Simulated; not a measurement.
# Ta2C: the cost of one run

Program: an electronic-structure code. Level of theory: DFT PBEsol, scalar-relativistic, plane waves, PAW. These are calculated values, not measurements.

1 further run of the same task is left out (set aside as unsound or not needed).

**1. The structure to begin with**

It takes space group P-3m1 (No. 164, trigonal). The conventional cell has a = 3.106 Å, b = 3.106 Å, c = 4.946 Å, α = 90.00°, β = 90.00°, γ = 120.00°. Ta (site symmetry 3m) is surrounded by 3 C at 2.18 Å. C (site symmetry -3m) is surrounded by 6 Ta at 2.18 Å.

As a file:

```
CELL_PARAMETERS angstrom
3.10590 0.00000 0.00000
-1.55295 2.68979 0.00000
0.00000 0.00000 4.94640
ATOMIC_POSITIONS crystal
Ta 0.33333 0.66667 0.25201
Ta 0.66667 0.33333 0.74799
C 0.00000 0.00000 0.00000
```

The structure comes from the Crystallography Open Database.

**2. A random distortion, cell strained**

Against the listed cell: strain xx, yy, zz, yz, xz, xy = +0.4, +1.9, +0.9, -0.1, -1.0, -1.0 %; atoms moved by 0.10 Å root mean square, at most 0.12 Å.

Contents of input.yaml:

```yaml
crystal:
  lattice:
    - [3.1183243383, -0.0310590074, -0.0304688862]
    - [-1.5860600586, 2.7561016573, 0.0131095098]
    - [-0.048524184, -0.003907656, 4.992253128]
  atoms:
    - { symbol: Ta, position: [0.3157628364, 0.6697561284, 0.2382929533] }
    - { symbol: Ta, position: [0.6876357478, 0.3539185916, 0.7695612437] }
    - { symbol: C, position: [-0.0033953645, -0.02367472, -0.007854197] }
basis:
  ecutwfc: 420
kpoints:
  mp_grid: { grid: [14, 14, 8] }
hamiltonian:
  xc: pbesol
scf:
  occupations: { method: gaussian, width: 0.1 }
output:
  forces: true
  stress: true
  eigenvalues: true
```

Run with:

```
$ dft run input.yaml --threads 1 --pin off --max-ram 1331MiB --backend cpu --events-out ev --progress --plain --runs-dir out
```

What time and memory should one allow on 1 thread of an x86-64 CPU, shared host?

About 32 s, with a peak of 0.95 GiB.
